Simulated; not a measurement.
# Cu started in the widest void in zincblende SiGe, 65 atoms, charge +1

Aim: the barrier for an atom's jump, from a relaxed start and a climbing-image band; single points by other levels frame it (PBEsol and HSE06).

All numbers are computed with an electronic-structure code (PAW, plane waves).

### 1 The starting cell

65 atoms (32 Si, 32 Ge, 1 Cu); a = 11.079 Å, b = 11.079 Å, c = 11.079 Å, α = 90.00°, β = 90.00°, γ = 90.00°. All atoms were shaken off their sites by about 0.02 Å along each axis. Defect site 1: (0.500, 0.500, 0.750).

Steps to follow: (2) PBEsol relaxation at the single k point (¼, ¼, ¼), on 1 × NVIDIA GB300 Max-Q with 8 threads of Arm Neoverse-V2; (3) HSE06 single point at the single k point (¼, ¼, ¼), on 1 × NVIDIA GB300 Max-Q with 8 threads of Arm Neoverse-V2; (4) PBEsol band at the single k point (¼, ¼, ¼), on 1 × NVIDIA GB300 Max-Q with 8 threads of Arm Neoverse-V2; (5) HSE06 single point at the single k point (¼, ¼, ¼), on 1 × NVIDIA GB300 Max-Q with 8 threads of Arm Neoverse-V2.

### 2 Relaxation of the positions (PBEsol)

Input file in.yaml:

```yaml
crystal:
  lattice:
    - [11.079496, 0.000000, 0.000000]
    - [0.000000, 11.079496, 0.000000]
    - [0.000000, 0.000000, 11.079496]
  atoms:
    - { symbol: Si, position: [0.998290, 0.998506, 0.000530] }
    - { symbol: Si, position: [0.999471, 0.000340, 0.499113] }
    - { symbol: Si, position: [0.002719, 0.498967, 0.000454] }
    - { symbol: Si, position: [0.999399, 0.498258, 0.499217] }
    - { symbol: Si, position: [0.500219, 0.000243, 0.000216] }
    - { symbol: Si, position: [0.498800, 0.997189, 0.499492] }
    - { symbol: Si, position: [0.497552, 0.498977, 0.001748] }
    - { symbol: Si, position: [0.500717, 0.497142, 0.502735] }
    - { symbol: Si, position: [0.250967, 0.247835, 0.998472] }
    - { symbol: Si, position: [0.249318, 0.250921, 0.501522] }
    - { symbol: Si, position: [0.253220, 0.752037, 0.999488] }
    - { symbol: Si, position: [0.249858, 0.750844, 0.505445] }
    - { symbol: Si, position: [0.748595, 0.250084, 0.996862] }
    - { symbol: Si, position: [0.750508, 0.248018, 0.499257] }
    - { symbol: Si, position: [0.749575, 0.748938, 0.000139] }
    - { symbol: Si, position: [0.748574, 0.752076, 0.501337] }
    - { symbol: Si, position: [0.247148, 0.001118, 0.254335] }
    - { symbol: Si, position: [0.248306, 0.998624, 0.749780] }
    - { symbol: Si, position: [0.247518, 0.496968, 0.252193] }
    - { symbol: Si, position: [0.250039, 0.504372, 0.749208] }
    - { symbol: Si, position: [0.750308, 0.998632, 0.250637] }
    - { symbol: Si, position: [0.752948, 0.999986, 0.748506] }
    - { symbol: Si, position: [0.749212, 0.495412, 0.251655] }
    - { symbol: Si, position: [0.748313, 0.501728, 0.748783] }
    - { symbol: Si, position: [0.997643, 0.247374, 0.249415] }
    - { symbol: Si, position: [0.000174, 0.251498, 0.753570] }
    - { symbol: Si, position: [0.001595, 0.746202, 0.248824] }
    - { symbol: Si, position: [0.002723, 0.748670, 0.750592] }
    - { symbol: Si, position: [0.500525, 0.252337, 0.252317] }
    - { symbol: Si, position: [0.500433, 0.247761, 0.751740] }
    - { symbol: Si, position: [0.499734, 0.751729, 0.248921] }
    - { symbol: Si, position: [0.501412, 0.750203, 0.749524] }
    - { symbol: Ge, position: [0.125212, 0.126291, 0.127236] }
    - { symbol: Ge, position: [0.125415, 0.123802, 0.625292] }
    - { symbol: Ge, position: [0.126709, 0.629223, 0.123867] }
    - { symbol: Ge, position: [0.123719, 0.622967, 0.624393] }
    - { symbol: Ge, position: [0.624865, 0.123781, 0.126285] }
    - { symbol: Ge, position: [0.623026, 0.125470, 0.622945] }
    - { symbol: Ge, position: [0.621254, 0.625701, 0.127000] }
    - { symbol: Ge, position: [0.627725, 0.623015, 0.622499] }
    - { symbol: Ge, position: [0.372588, 0.376184, 0.123390] }
    - { symbol: Ge, position: [0.376316, 0.374920, 0.625502] }
    - { symbol: Ge, position: [0.374961, 0.871856, 0.126644] }
    - { symbol: Ge, position: [0.375634, 0.872808, 0.620461] }
    - { symbol: Ge, position: [0.875593, 0.372427, 0.125200] }
    - { symbol: Ge, position: [0.876898, 0.372965, 0.624112] }
    - { symbol: Ge, position: [0.877062, 0.876316, 0.127925] }
    - { symbol: Ge, position: [0.876017, 0.875910, 0.624426] }
    - { symbol: Ge, position: [0.372295, 0.123931, 0.375617] }
    - { symbol: Ge, position: [0.373710, 0.125564, 0.876684] }
    - { symbol: Ge, position: [0.374241, 0.624459, 0.375947] }
    - { symbol: Ge, position: [0.380501, 0.623534, 0.879261] }
    - { symbol: Ge, position: [0.877636, 0.125398, 0.375091] }
    - { symbol: Ge, position: [0.875512, 0.128815, 0.872422] }
    - { symbol: Ge, position: [0.872687, 0.628210, 0.375961] }
    - { symbol: Ge, position: [0.875171, 0.623000, 0.873146] }
    - { symbol: Ge, position: [0.126480, 0.373709, 0.376685] }
    - { symbol: Ge, position: [0.126554, 0.376829, 0.877269] }
    - { symbol: Ge, position: [0.122562, 0.878480, 0.375010] }
    - { symbol: Ge, position: [0.126738, 0.873895, 0.876440] }
    - { symbol: Ge, position: [0.624060, 0.375734, 0.378790] }
    - { symbol: Ge, position: [0.628708, 0.374002, 0.874384] }
    - { symbol: Ge, position: [0.627583, 0.878505, 0.376489] }
    - { symbol: Ge, position: [0.625658, 0.874821, 0.874415] }
    - { symbol: Cu, position: [0.498670, 0.500198, 0.750298] }
  symmetry: { detect: false }
kpoints:
  mp_grid: { grid: [1, 1, 1], shift: [0.25, 0.25, 0.25] }
hamiltonian:
  xc: pbesol
total_charge: 1
scf:
  occupations: { method: fermi_dirac, width: 0.01 }
relax:
  f_tol: 0.03
  max_steps: 80
  escape_saddle: false
  adjacent_minimum: "off"
output:
  forces: true
  eigenvalues: true
  populations: true
  charged_corrections: { epsilon: 14 }
```

Run with:

```sh
> dft run in.yaml --threads 8 --pin off --max-ram 118750MiB --runs-dir r --events-out ev --progress --plain --backend cuda --devices 0,
```

The log of this run was not kept. Its report gave:

```tsv
item	value
plane waves	26745
k points	1
bands	362
electrons	594
SCF iterations of the last step	6
free energy (eV)	-162593.4959
E at zero smearing (eV)	-162593.4959
Fermi energy (eV)	7.718
largest force (eV/Å)	0.034 on atom 20
monopole term (eV)	0.132
```

Wall time 6.2 s (1 × NVIDIA GB300 Max-Q with 8 threads of Arm Neoverse-V2, shared host); peak host memory 2.1 GiB.

Recorded steps of the relaxation:

```tsv
accepted step	energy change (eV)	largest force component (eV/Å)	SCF cycles
1	0.000	1.101	7
2	-0.673	0.340	6
3	-0.714	0.038	6
4	-0.716	0.025	6
```

Largest shifts, less the median shift:

```tsv
atom	shift (Å)	dx	dy	dz
Ge42	0.131	-0.081	-0.076	-0.070
Si10	0.125	-0.059	-0.077	-0.079
Ge52	0.119	-0.102	0.060	0.011
Si13	0.094	0.050	-0.030	0.073
Si11	0.089	-0.071	0.018	0.051
Si16	0.070	0.055	0.014	-0.042
Ge35	0.066	-0.022	-0.057	0.025
Si12	0.063	-0.002	-0.013	-0.062
```

Distances from the placed atom Cu65:

```tsv
atom	before (Å)	after (Å)	own shift (Å)
Ge42	2.382	2.459	0.126
Ge52	2.371	2.475	0.120
Ge40	2.429	2.496	0.066
Ge62	2.433	2.507	0.054
Si20	2.755	2.718	0.059
Si8	2.743	2.745	0.039
Si30	2.797	2.767	0.028
Si32	2.770	2.793	0.019
```

Spacing of the frontier levels at the single k point (¼, ¼, ¼): 0.85 eV (7.289 to 8.142 eV).

### 3 HSE06 single point

Input file in.yaml:

```yaml
crystal:
  lattice:
    - [11.079496, 0.000000, 0.000000]
    - [0.000000, 11.079496, 0.000000]
    - [0.000000, 0.000000, 11.079496]
  atoms:
    - { symbol: Si, position: [0.999942, 0.999933, 0.000425] }
    - { symbol: Si, position: [0.999717, 0.999202, 0.499794] }
    - { symbol: Si, position: [0.000767, 0.499844, 0.999994] }
    - { symbol: Si, position: [0.000134, 0.499746, 0.500849] }
    - { symbol: Si, position: [0.500309, 0.000218, 0.999991] }
    - { symbol: Si, position: [0.500109, 0.999695, 0.500991] }
    - { symbol: Si, position: [0.500102, 0.500113, 0.001921] }
    - { symbol: Si, position: [0.499619, 0.499063, 0.499940] }
    - { symbol: Si, position: [0.249852, 0.249236, 0.000629] }
    - { symbol: Si, position: [0.244222, 0.244277, 0.494603] }
    - { symbol: Si, position: [0.247038, 0.753969, 0.004295] }
    - { symbol: Si, position: [0.249834, 0.749954, 0.500046] }
    - { symbol: Si, position: [0.753318, 0.247703, 0.003642] }
    - { symbol: Si, position: [0.750507, 0.249311, 0.500109] }
    - { symbol: Si, position: [0.750732, 0.750104, 0.000879] }
    - { symbol: Si, position: [0.753708, 0.753659, 0.497760] }
    - { symbol: Si, position: [0.249524, 0.999268, 0.250031] }
    - { symbol: Si, position: [0.250726, 0.999626, 0.750260] }
    - { symbol: Si, position: [0.250784, 0.499777, 0.250343] }
    - { symbol: Si, position: [0.249581, 0.499098, 0.749997] }
    - { symbol: Si, position: [0.750203, 0.999880, 0.250239] }
    - { symbol: Si, position: [0.749782, 0.000222, 0.750621] }
    - { symbol: Si, position: [0.749772, 0.499966, 0.251022] }
    - { symbol: Si, position: [0.752017, 0.499921, 0.750269] }
    - { symbol: Si, position: [0.999589, 0.249103, 0.249856] }
    - { symbol: Si, position: [0.000246, 0.250047, 0.750370] }
    - { symbol: Si, position: [0.000089, 0.749732, 0.250508] }
    - { symbol: Si, position: [0.000813, 0.749272, 0.750613] }
    - { symbol: Si, position: [0.500208, 0.250132, 0.250391] }
    - { symbol: Si, position: [0.499576, 0.249131, 0.749787] }
    - { symbol: Si, position: [0.500393, 0.749199, 0.251165] }
    - { symbol: Si, position: [0.500445, 0.750801, 0.750763] }
    - { symbol: Ge, position: [0.125055, 0.124594, 0.125339] }
    - { symbol: Ge, position: [0.123839, 0.123295, 0.626426] }
    - { symbol: Ge, position: [0.124905, 0.624395, 0.126324] }
    - { symbol: Ge, position: [0.125705, 0.625153, 0.624934] }
    - { symbol: Ge, position: [0.624841, 0.124720, 0.125982] }
    - { symbol: Ge, position: [0.625685, 0.125060, 0.625000] }
    - { symbol: Ge, position: [0.626250, 0.625692, 0.125948] }
    - { symbol: Ge, position: [0.629719, 0.628623, 0.622151] }
    - { symbol: Ge, position: [0.374706, 0.374078, 0.125334] }
    - { symbol: Ge, position: [0.369200, 0.368427, 0.619401] }
    - { symbol: Ge, position: [0.376842, 0.875761, 0.126573] }
    - { symbol: Ge, position: [0.374700, 0.874310, 0.624983] }
    - { symbol: Ge, position: [0.875995, 0.376406, 0.126258] }
    - { symbol: Ge, position: [0.875298, 0.374061, 0.624838] }
    - { symbol: Ge, position: [0.875579, 0.875114, 0.125808] }
    - { symbol: Ge, position: [0.876228, 0.875613, 0.627173] }
    - { symbol: Ge, position: [0.376198, 0.123381, 0.374113] }
    - { symbol: Ge, position: [0.374732, 0.125041, 0.875770] }
    - { symbol: Ge, position: [0.374744, 0.625074, 0.376061] }
    - { symbol: Ge, position: [0.371459, 0.629312, 0.880422] }
    - { symbol: Ge, position: [0.875190, 0.124654, 0.375336] }
    - { symbol: Ge, position: [0.875816, 0.124764, 0.875127] }
    - { symbol: Ge, position: [0.875906, 0.624469, 0.375369] }
    - { symbol: Ge, position: [0.875778, 0.625669, 0.876407] }
    - { symbol: Ge, position: [0.123543, 0.375993, 0.373728] }
    - { symbol: Ge, position: [0.125663, 0.374097, 0.875864] }
    - { symbol: Ge, position: [0.125162, 0.874618, 0.375456] }
    - { symbol: Ge, position: [0.124703, 0.875960, 0.874903] }
    - { symbol: Ge, position: [0.625674, 0.374167, 0.375950] }
    - { symbol: Ge, position: [0.628895, 0.372195, 0.878858] }
    - { symbol: Ge, position: [0.624760, 0.875829, 0.375112] }
    - { symbol: Ge, position: [0.626240, 0.875145, 0.876412] }
    - { symbol: Cu, position: [0.494909, 0.498837, 0.747649] }
  symmetry: { detect: false }
kpoints:
  mp_grid: { grid: [1, 1, 1], shift: [0.25, 0.25, 0.25] }
hamiltonian:
  xc: hse06
total_charge: 1
scf:
  occupations: { method: fermi_dirac, width: 0.01 }
output:
  forces: true
  eigenvalues: true
  populations: true
  charged_corrections: { epsilon: 14 }
  eigenstates: { kpoints: [[0.25, 0.25, 0.25]], e_range: [-6.0, 6.0], localisation: true }
```

Run with:

```sh
> dft run in.yaml --threads 8 --pin off --max-ram 118750MiB --runs-dir r --events-out ev --progress --plain --backend cuda --devices 0,
```

From the report of the run (the log itself wasn't saved):

```tsv
item	value
plane waves	26745
k points	1
bands	362
electrons	594
SCF iterations	22
outer exchange loops	2
free energy (eV)	-164458.0978
E at zero smearing (eV)	-164458.0978
Fermi energy (eV)	7.804
largest force (eV/Å)	0.107 on atom 42
monopole term (eV)	0.132
```

Wall time 36 s (1 × NVIDIA GB300 Max-Q with 8 threads of Arm Neoverse-V2, shared host); peak host memory 4.5 GiB.

Spacing of the frontier levels at the single k point (¼, ¼, ¼): 1.59 eV (7.008 to 8.595 eV).

Frontier states and how far they spread:

```tsv
level (eV)	spin	filling	atoms sharing it	main element	its share	largest atom
-0.55	both	2.00	56.7	Si	0.49	–
0.00	both	2.00	64.7	Si	0.50	–
0.00	both	2.00	64.7	Si	0.50	–
1.59	both	0.00	36.8	Si	0.49	Cu65 (0.10)
1.82	both	0.00	63.4	Si	0.55	–
1.82	both	0.00	63.5	Si	0.55	–
2.01	both	0.00	57.0	Si	0.54	–
2.12	both	0.00	53.5	Si	0.54	–
```


(Continued in part 2 of 2.)
